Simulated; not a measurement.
CH5B2Cl, SMILES BBCCl, energies of removing a hydrogen

With the program through its Python package.

Run as a notebook:

```python
import dft as az
from ase import Atoms
```

```python
def energy_of(molecule, charge=0, unpaired=0):
    calc = (
        molecule.calculation()
        .basis(gaussian="6-31G*")
        .correlation("mp2")  # correlation on top of the mean field
    )
    if charge:
        calc = calc.charge(charge)
    if unpaired:
        calc = calc.spin("collinear", total=unpaired)
    return calc.run(threads=1, pin="off").report["free_energy_ev"]
```

```python
def without(molecule, index):
    rest = az.Crystal.molecule()
    for i, site in enumerate(molecule.cartesian_sites):
        if i != index:
            rest = rest.atom(site.symbol, site.position_ang)
    return rest
```

```python
atoms = Atoms(["B", "B", "C", "Cl", "H", "H", "H", "H", "H"], positions=[
    [-0.6093, 1.1076, -0.8666],
    [0.548, 0.1538, -0.3304],
    [0.2615, -0.8584, 0.8512],
    [-0.7774, -2.1132, 0.3533],
    [-0.436, 1.9179, -1.7617],
    [-1.7383, 1.1045, -0.4065],
    [1.6621, 0.2594, -0.7855],
    [-0.0792, -0.2975, 1.7326],
    [1.2571, -1.3204, 1.1965],
])
mol = az.Crystal.molecule_from_ase(atoms)
```

```python
whole = energy_of(mol, 0)
hydrogen = energy_of(az.Crystal.molecule().atom("H", (0, 0, 0)), 0, 1)
print(f"E(molecule) = {whole:.5f} eV, E(H) = {hydrogen:.5f} eV")
for index in [5, 6, 8]:
    radical = energy_of(without(mol, index), 0, 1)
    print(f"H{index}: homolysis {(radical + hydrogen - whole):.3f} eV")
    anion = energy_of(without(mol, index), -1)
    print(f"H{index}: loss of a proton {(anion - whole):.3f} eV")
```

    E(molecule) = -14964.74455 eV, E(H) = -13.55761 eV
    H5: homolysis 4.252 eV
    H5: loss of a proton 17.459 eV
    H6: homolysis 4.264 eV
    H6: loss of a proton 17.553 eV
    H8: homolysis 4.175 eV
    H8: loss of a proton 17.764 eV

Caveats:
- Total energies depend on the basis set; only differences at equal settings carry meaning.
- The geometry is a force-field or estimated start, not a minimum of this method, and the basis set is short of its limit. All parts are taken at fixed geometry, without zero-point energy.
- Anions want diffuse functions, which this basis lacks.
- Timing: 11 s on 1 thread of Arm Neoverse V2 (shared host), peak memory 0.22 GiB.
